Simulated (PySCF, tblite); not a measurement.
# C5H14SeSi: geometry, infrared bands and NMR shifts

Aim: predict the infrared bands and NMR shifts of C5H14SeSi (`CC(C)(C)[Se]C[SiH3]`).

Computed with tblite 0.8.0 and PySCF 2.14.0, with density-fitted response routines of our own, on a single molecule in the gas phase. Atoms count from 0, in the outputs and in this text.

## (1) The molecule as given

21 atoms, charge 0, multiplicity 1; geometry from: force field or distance geometry start.

Bonds of the start (Å): C0–C1 1.52, C1–C2 1.51, C1–C3 1.50, C1–Se4 1.97, Se4–C5 1.96, C5–Si6 1.86, C0–H7 1.10, C0–H8 1.12, C0–H9 1.09, C2–H10 1.11, C2–H11 1.10, C2–H12 1.12, C3–H13 1.11, C3–H14 1.11, C3–H15 1.11, C5–H16 1.11, C5–H17 1.12, Si6–H18 1.48, Si6–H19 1.48, Si6–H20 1.49.

## (2) Geometry optimisation with GFN2-xTB

Job settings and geometry (Å):

```
{"job": {"kind": "relax", "xc": "GFN2-xTB", "basis": "xTB"}, "charge": 0, "multiplicity": 1}
C     -1.094400    -1.256800    -1.029700
C     -1.198400    -0.269500     0.125100
C     -1.222100     1.144500    -0.410900
C     -2.422600    -0.571300     0.939800
Se     0.443800    -0.362700     1.204900
C      1.838900     0.360900     0.039800
Si     3.498200     0.434900     0.873000
H     -1.931100    -1.123400    -1.733500
H     -1.189000    -2.296400    -0.621900
H     -0.143600    -1.175500    -1.550400
H     -2.229100     1.431300    -0.785800
H     -0.453800     1.263000    -1.191200
H     -0.903400     1.795900     0.447200
H     -2.810200     0.385800     1.341000
H     -2.238800    -1.210400     1.824200
H     -3.161100    -1.052500     0.263900
H      1.472800     1.347600    -0.297600
H      1.898700    -0.320500    -0.843500
H      3.992000     1.821600     0.720900
H      4.458000    -0.528700     0.287100
H      3.386300     0.199100     2.338400
```

Launch:

```bash
$ OMP_NUM_THREADS=1 python probes_run.py task.json out
```

The driver reads the jobs from task.json and runs them one after another.

The log of the run:

```text
step      E/eV     max force
  0    -618.33264    1.734
  1    -618.50153    0.850
  2    -618.54881    0.484
  3    -618.57737    0.417
  4    -618.60065    0.320
  5    -618.61349    0.248
  6    -618.62128    0.217
  7    -618.62715    0.182
  8    -618.63289    0.278
  9    -618.63915    0.263
 10    -618.64520    0.176
 11    -618.65050    0.156
 12    -618.65567    0.202
 13    -618.66137    0.254
 14    -618.66720    0.184
 15    -618.67232    0.170
 16    -618.67652    0.137
 17    -618.68008    0.175
 18    -618.68312    0.128
 19    -618.68576    0.137
 20    -618.68843    0.116
 21    -618.69188    0.212
 22    -618.69688    0.244
 23    -618.70329    0.210
 24    -618.70942    0.214
 25    -618.71429    0.138
 26    -618.71811    0.180
 27    -618.72097    0.120
 28    -618.72323    0.143
 29    -618.72512    0.117
 30    -618.72682    0.146
 31    -618.72877    0.108
 32    -618.73159    0.199
 33    -618.73410    0.235
 34    -618.73752    0.212
 35    -618.74053    0.160
 36    -618.74288    0.132
 37    -618.74470    0.117
 38    -618.74583    0.135
 39    -618.74697    0.105
 40    -618.74767    0.073
 41    -618.74810    0.073
 42    -618.74848    0.055
 43    -618.74885    0.053
 44    -618.74917    0.032
 45    -618.74942    0.043
 46    -618.74969    0.045
 47    -618.75007    0.067
 48    -618.75053    0.063
 49    -618.75094    0.045
 50    -618.75123    0.039
 51    -618.75142    0.033
 52    -618.75158    0.031
 53    -618.75173    0.027
 54    -618.75188    0.033
 55    -618.75202    0.030
 56    -618.75218    0.031
 57    -618.75237    0.032
 58    -618.75256    0.032
 59    -618.75276    0.029
 60    -618.75299    0.043
 61    -618.75327    0.052
 62    -618.75357    0.049
 63    -618.75385    0.037
 64    -618.75410    0.036
 65    -618.75435    0.043
 66    -618.75462    0.041
 67    -618.75487    0.034
 68    -618.75508    0.028
 69    -618.75527    0.032
 70    -618.75549    0.039
 71    -618.75577    0.036
 72    -618.75611    0.047
 73    -618.75645    0.041
 74    -618.75673    0.041
 75    -618.75701    0.042
 76    -618.75733    0.050
 77    -618.75780    0.074
 78    -618.75860    0.086
 79    -618.75971    0.074
 80    -618.76080    0.074
 81    -618.76140    0.075
 82    -618.76221    0.080
 83    -618.76275    0.059
 84    -618.76355    0.052
 85    -618.76459    0.058
 86    -618.76550    0.071
 87    -618.76627    0.067
 88    -618.76726    0.065
 89    -618.76842    0.086
 90    -618.76929    0.084
 91    -618.77007    0.073
 92    -618.77065    0.069
 93    -618.77159    0.101
 94    -618.77323    0.137
 95    -618.77567    0.121
 96    -618.77720    0.112
 97    -618.77640    0.224
 98    -618.77913    0.061
 99    -618.77950    0.045
100    -618.77988    0.043
101    -618.78122    0.062
102    -618.78169    0.062
103    -618.78253    0.049
104    -618.78309    0.052
105    -618.78396    0.060
106    -618.78493    0.068
107    -618.78574    0.055
108    -618.78630    0.053
109    -618.78685    0.048
110    -618.78739    0.064
111    -618.78791    0.065
112    -618.78821    0.035
113    -618.78833    0.014
114    -618.78837    0.012
115    -618.78840    0.011
116    -618.78842    0.012
117    -618.78846    0.012
118    -618.78850    0.013
119    -618.78855    0.014
120    -618.78859    0.014
121    -618.78862    0.012
122    -618.78866    0.013
123    -618.78870    0.014
124    -618.78874    0.014
125    -618.78878    0.014
126    -618.78882    0.014
127    -618.78886    0.016
128    -618.78891    0.017
129    -618.78897    0.018
130    -618.78903    0.017
131    -618.78909    0.016
132    -618.78916    0.019
133    -618.78922    0.018
134    -618.78928    0.017
135    -618.78934    0.020
136    -618.78941    0.019
137    -618.78947    0.018
138    -618.78952    0.021
139    -618.78956    0.016
140    -618.78961    0.016
141    -618.78965    0.017
142    -618.78971    0.016
143    -618.78975    0.013
144    -618.78978    0.013
145    -618.78981    0.011
146    -618.78983    0.013
147    -618.78987    0.013
148    -618.78990    0.013
149    -618.78993    0.012
150    -618.78996    0.014
151    -618.79000    0.014
152    -618.79006    0.019
153    -618.79013    0.022
154    -618.79021    0.019
155    -618.79028    0.017
156    -618.79034    0.016
157    -618.79038    0.012
158    -618.79043    0.016
159    -618.79047    0.016
160    -618.79050    0.013
161    -618.79054    0.015
162    -618.79060    0.019
163    -618.79068    0.025
164    -618.79080    0.024
165    -618.79093    0.024
166    -618.79106    0.027
167    -618.79117    0.025
168    -618.79127    0.027
169    -618.79136    0.025
170    -618.79143    0.027
171    -618.79151    0.020
172    -618.79160    0.016
173    -618.79165    0.020
174    -618.79174    0.024
175    -618.79181    0.022
176    -618.79189    0.018
177    -618.79194    0.012
178    -618.79198    0.011
179    -618.79200    0.014
180    -618.79203    0.011
181    -618.79206    0.010
182    -618.79208    0.010
183    -618.79210    0.010
184    -618.79212    0.010
185    -618.79213    0.009
```

Step by step: (not every step is listed)

| step | energy from step 0 (eV) | largest force (eV/Å) |
| --- | --- | --- |
| 0 | 0.0000 | 1.7341 |
| 1 | -0.1689 | 0.8499 |
| 2 | -0.2162 | 0.4836 |
| 3 | -0.2447 | 0.4169 |
| 4 | -0.2680 | 0.3196 |
| 5 | -0.2808 | 0.2477 |
| 6 | -0.2886 | 0.2165 |
| 7 | -0.2945 | 0.1817 |
| 8 | -0.3003 | 0.2776 |
| 25 | -0.3817 | 0.1384 |
| 42 | -0.4158 | 0.0548 |
| 59 | -0.4201 | 0.0293 |
| 76 | -0.4247 | 0.0496 |
| 93 | -0.4389 | 0.1011 |
| 110 | -0.4547 | 0.0638 |
| 127 | -0.4562 | 0.0159 |
| 144 | -0.4571 | 0.0129 |
| 161 | -0.4579 | 0.0151 |
| 178 | -0.4593 | 0.0108 |
| 180 | -0.4594 | 0.0115 |
| 181 | -0.4594 | 0.0102 |
| 182 | -0.4594 | 0.0103 |
| 183 | -0.4595 | 0.0104 |
| 184 | -0.4595 | 0.0103 |
| 185 | -0.4595 | 0.0087 |

Close pairs (by a distance rule), those that changed most:

| bond | before (Å) | after (Å) | change (Å) |
| --- | --- | --- | --- |
| C1–Se4 | 1.968 | 2.035 | +0.067 |
| C5–Si6 | 1.858 | 1.907 | +0.049 |
| C2–H12 | 1.123 | 1.089 | -0.035 |
| C0–H8 | 1.121 | 1.089 | -0.032 |
| C5–H17 | 1.117 | 1.090 | -0.028 |
| Si6–H20 | 1.488 | 1.462 | -0.026 |
| C2–H10 | 1.112 | 1.090 | -0.023 |
| C3–H15 | 1.111 | 1.089 | -0.022 |

The next job starts from the end point, and lists it.

## (3) Harmonic vibrations with GFN2-xTB

Job settings and geometry (Å):

```
{"job": {"kind": "ir", "xc": "GFN2-xTB", "basis": "xTB"}, "charge": 0, "multiplicity": 1}
C     -1.007181    -1.209489    -1.090126
C     -1.188423    -0.234629     0.062220
C     -1.388703     1.185077    -0.440706
C     -2.343253    -0.663372     0.957350
Se     0.454838    -0.306411     1.260075
C      1.828091     0.478782     0.102620
Si     3.535581     0.357053     0.943006
H     -1.895861    -1.206628    -1.720593
H     -0.851928    -2.219869    -0.715897
H     -0.155119    -0.932797    -1.709096
H     -2.308698     1.243466    -1.021470
H     -0.565949     1.493510    -1.083221
H     -1.462456     1.881669     0.392762
H     -2.454987     0.025138     1.793786
H     -2.167345    -1.661990     1.355916
H     -3.272651    -0.675291     0.389593
H      1.556706     1.518000    -0.081068
H      1.819525    -0.063372    -0.842470
H      4.488425     0.991934     0.027048
H      3.873105    -1.051995     1.140683
H      3.497364     1.068157     2.220160
```

The log of the run:

```text
mode    cm-1     km/mol
  1      26.3      0.24
  2      40.3      1.16
  3      88.9      0.33
  4     107.9      0.65
  5     166.5      0.49
  6     190.9      0.01
  7     226.9      0.07
  8     229.7      0.21
  9     257.4      0.22
 10     261.0      0.15
 11     280.1      1.45
 12     384.2      0.01
 13     389.5      0.34
 14     478.4      6.50
 15     500.8      2.01
 16     502.7     25.12
 17     622.3    116.34
 18     728.5     13.23
 19     746.5     11.88
 20     766.9    201.95
 21     772.8    140.29
 22     784.4    493.82
 23     836.1      0.92
 24     959.0      0.07
 25     959.8      0.90
 26     961.3      0.06
 27    1015.3      8.02
 28    1023.9      3.35
 29    1026.0      2.51
 30    1104.5     17.66
 31    1161.0    101.27
 32    1236.6      8.89
 33    1238.6     13.85
 34    1401.0      6.15
 35    1402.1      9.50
 36    1413.4     23.22
 37    1422.7      1.76
 38    1479.3      0.15
 39    1482.7      0.29
 40    1485.1      1.78
 41    1496.0      2.17
 42    1497.1      5.19
 43    1504.0      4.46
 44    2243.6    331.21
 45    2275.7    142.69
 46    2278.0    348.07
 47    2964.0     17.38
 48    2964.7     27.16
 49    3000.4      2.61
 50    3002.9     18.50
 51    3009.7     73.49
 52    3011.1     76.72
 53    3016.2     12.52
 54    3018.2      0.40
 55    3022.6     40.24
 56    3024.5     26.16
 57    3025.8     37.93
```

The strongest bands and the atoms that carry them (share of the mass-weighted mode):

| cm⁻¹ | km/mol | atoms |
| --- | --- | --- |
| 622 | 116.3 | C5 47 %, H18 15 %, H20 11 % |
| 767 | 201.9 | H18 55 %, H19 17 %, H20 14 % |
| 773 | 140.3 | H20 46 %, H19 42 % |
| 784 | 493.8 | H18 35 %, H19 22 %, H20 22 %, Si6 16 % |
| 1161 | 101.3 | C1 30 %, H15 11 %, H10 10 %, H7 10 % |
| 2244 | 331.2 | H18 97 % |
| 2276 | 142.7 | H19 51 %, H20 47 % |
| 2278 | 348.1 | H20 50 %, H19 46 % |

## (4) Shielding tensors: PBE0/pcSseg-1

Same as in step 3 but for these lines:

```diff
@@ -1,2 +1,2 @@
-{"job": {"kind": "ir", "xc": "GFN2-xTB", "basis": "xTB"}, "charge": 0, "multiplicity": 1}
+{"job": {"kind": "nmr", "xc": "PBE0", "basis": "pcSseg-1"}, "charge": 0, "multiplicity": 1}
 C     -1.007181    -1.209489    -1.090126
```

With the program's defaults for keys left out, this is: GIAO PBE0/pcSseg-1 NMR shielding, non-relativistic, gas phase.

The log of the run:

```text
coarse grid: 74256 points
cycle   1  E = -2889.0005683610  dE = -7.062e-01  |g| = 7.633e-01  |ddm| = 4.007e+00
cycle   2  E = -2889.0018099513  dE = -1.242e-03  |g| = 5.592e-01  |ddm| = 7.324e-01
cycle   3  E = -2889.0501389974  dE = -4.833e-02  |g| = 1.382e-01  |ddm| = 4.713e-01
cycle   4  E = -2889.0544716408  dE = -4.333e-03  |g| = 4.507e-02  |ddm| = 1.819e-01
cycle   5  E = -2889.0550269418  dE = -5.553e-04  |g| = 9.476e-03  |ddm| = 5.326e-02
cycle   6  E = -2889.0550437303  dE = -1.679e-05  |g| = 1.467e-03  |ddm| = 7.169e-03
cycle   7  E = -2889.0550440365  dE = -3.062e-07  |g| = 1.007e-03  |ddm| = 2.602e-03
final grid: 156248 points
cycle   8  E = -2889.0551209875  dE =  3.756e-07  |g| = 1.667e-03  |ddm| = 3.741e-03
cycle   9  E = -2889.0551196051  dE =  1.382e-06  |g| = 2.802e-03  |ddm| = 4.432e-03
cycle  10  E = -2889.0551217463  dE = -2.141e-06  |g| = 9.595e-05  |ddm| = 2.777e-03
cycle  11  E = -2889.0551217479  dE = -1.535e-09  |g| = 9.795e-06  |ddm| = 8.303e-05
cycle  12  E = -2889.0551217479  dE = -1.455e-11  |g| = 6.716e-06  |ddm| = 1.795e-05
converged SCF energy = -2889.0551217479

GIAO shielding tensors (ppm)
atom      isotropic    diamagn.    paramagn.     s11        s22        s33       span
  0 C      154.045     248.420     -94.376    128.644    148.450    185.039     56.395
  1 C      131.906     245.486    -113.580    114.506    118.043    163.167     48.661
  2 C      154.416     248.824     -94.407    131.091    147.700    184.458     53.367
  3 C      155.440     247.731     -92.291    137.521    141.404    187.396     49.875
  4 Se    1365.332    3001.378   -1636.046    957.269   1201.843   1936.885    979.617
  5 C      178.894     254.194     -75.300    165.295    177.300    194.087     28.792
  6 Si     422.753     878.779    -456.025    393.705    408.253    466.302     72.597
  7 H       30.544      31.486      -0.942     26.271     27.585     37.776     11.505
  8 H       30.097      31.838      -1.741     25.901     28.100     36.290     10.389
  9 H       29.883      32.339      -2.456     24.982     29.892     34.776      9.794
 10 H       30.493      31.584      -1.091     26.374     27.485     37.619     11.246
 11 H       29.942      32.735      -2.793     25.006     30.227     34.593      9.588
 12 H       30.105      32.018      -1.913     25.880     28.118     36.318     10.438
 13 H       30.171      31.055      -0.884     25.674     28.355     36.484     10.809
 14 H       30.224      31.122      -0.898     25.683     28.435     36.555     10.872
 15 H       30.455      30.293       0.162     26.408     27.204     37.753     11.345
 16 H       29.742      32.805      -3.063     22.749     29.264     37.213     14.464
 17 H       29.926      33.146      -3.220     22.972     29.833     36.973     14.001
 18 H       27.482      27.415       0.067     23.592     25.019     33.837     10.245
 19 H       27.778      28.317      -0.539     23.736     26.415     33.184      9.447
 20 H       27.806      28.309      -0.503     23.705     26.403     33.311      9.607
```

Run time: 64 s. Hardware: 1 thread of Arm Neoverse V1, shared host; peak memory 0.98 GiB.

Shifts follow as δ = σ(reference) − σ, with reference shieldings (ppm) from runs at the same level and on the same kind of geometry: ¹H TMS 31.72, ¹³C TMS 186.9, ²⁹Si TMS 349.2, ⁷⁷Se Me2Se 1758. The references are single molecules in the gas phase. Atoms listed in one row are averaged.

| atoms | environment | σ (ppm) | δ (ppm) |
| --- | --- | --- | --- |
| C1 | fully substituted sp3 carbon bonded to Se | 131.9 | 55.0 |
| C0, C2, C3 | methyl carbon | 154.6 | 32.3 |
| C5 | sp3 CH2 bonded to Se and Si | 178.9 | 8.0 |
| H18, H19, H20 | hydrogen on a silicon bonded to C | 27.69 | 4.03 |
| H16, H17 | hydrogen on an sp3 CH2 bonded to Se and Si | 29.83 | 1.88 |
| H7, H8, H9, H10, H11 and 4 more | hydrogen on a methyl carbon | 30.21 | 1.50 |
| Se4 | selenium bonded to 2 C | 1365 | 393 |
| Si6 | silicon bonded to C, 3 H | 422.8 | -73.6 |

The run also stored atomic charges by several schemes (e):

| atoms | Mulliken | IAO | Hirshfeld | ESP fit |
| --- | --- | --- | --- | --- |
| C0, C2, C3 | -0.14 | -0.42 | -0.13 | -0.47 |
| C1 | -0.64 | -0.01 | 0.02 | 0.44 |
| Se4 | -0.05 | 0.06 | 0.03 | -0.25 |
| C5 | -0.60 | -0.65 | -0.18 | -0.47 |
| Si6 | 0.53 | 0.61 | 0.31 | 0.43 |

Mayer bond orders: C0–C1 0.98, C1–C2 0.98, C1–C3 1.00, C1–Se4 0.99, Se4–C5 1.02, C5–Si6 0.88.

The fields below are evaluated on a grid from the run's orbitals.

Frontier orbitals at PBE0/pcSseg-1, with the share of their density that lies nearest to each atom:

| orbital | energy (eV) | lies on |
| --- | --- | --- |
| HOMO | -5.98 | Se4 80 % |
| LUMO | 0.22 | Se4 33 %; C1 14 %; H19, H20 about 8 % each |

ELF in a plane through or near 6 of the atoms.

Ten even steps from ' ' (0.00) to '@' (1.00):
```
                                                        
                                                        
                                                        
                                                        
                              ....  ....                
                  ++%%==  ..++++==**@@%%..              
        ::--      @@@@@@  --@@%%--@@@@@@--              
      ##@@@@**....%%@@@@....%%##..@@@@@@                
    ::@@@@@@@@--::**%%##..  --++**++==..                
    --@@@@@@@@++++++--**..  ..--++::                    
    ..@@@@@@%%--++##@@%%::  ..++%%==..                  
      --####==::::++%%##    ::**++**++::                
        ....::::  ..==::    ::==--++**--                
          ..--::            ::%%@@##--..                
          ..--::            ==@@@@@@::                  
                            --@@@@@@::                  
                              ++##--                    
                                                        
                                                        
                                                        
```
The map spans 14.3 Å across and 9.4 Å up, centred on the molecule. Atoms in the plane (x, y in Å): C0 (1.3, -1.1), C2 (1.3, 1.4), H8 (1.3, -2.1), H10 (2.2, 1.5), H16 (-1.7, 1.2), H18 (-4.5, 0.3).

On the surface of density 0.002 e/bohr³ the electrostatic potential runs from -1.11 V near Se4 to 0.91 V near H18.

## (5) Results

| quantity | value |
| --- | --- |
| strongest single infrared mode (GFN2-xTB) | 784 cm⁻¹, 494 km/mol |
| zero-point energy (GFN2-xTB) | 106.5 kcal/mol |
| ¹³C shifts against TMS (PBE0/pcSseg-1, means over atoms taken as alike) | 55.0, 32.3, 8.0 ppm |
| ¹H shifts against TMS (PBE0/pcSseg-1, means over atoms taken as alike) | 4.03, 1.88, 1.50 ppm |
| ⁷⁷Se shifts against Me2Se (PBE0/pcSseg-1) | 393 ppm |
| ²⁹Si shifts against TMS (PBE0/pcSseg-1) | -73.6 ppm |
| surface potential, least and greatest | -1.11 V and 0.91 V |

In words: The optimisation took 185 steps and gained 0.459 eV; among the close pairs (by a distance rule), C1–Se4 changed most, from 1.968 to 2.035 Å. All 57 modes are real, so the xTB geometry is a minimum. The strongest single mode, at 784 cm⁻¹, is spread over several atoms, H18, H19, H20, Si6 among them. Unscaled tight-binding wavenumbers are off by several per cent, some by more. Its intensities can rank the bands wrongly. At PBE0/pcSseg-1: Shielding is most anisotropic at Se4 (span 980 ppm, paramagnetic term -1636 ppm). Spin-orbit coupling is left out, which matters for shieldings and couplings at and beside the heavy atoms.
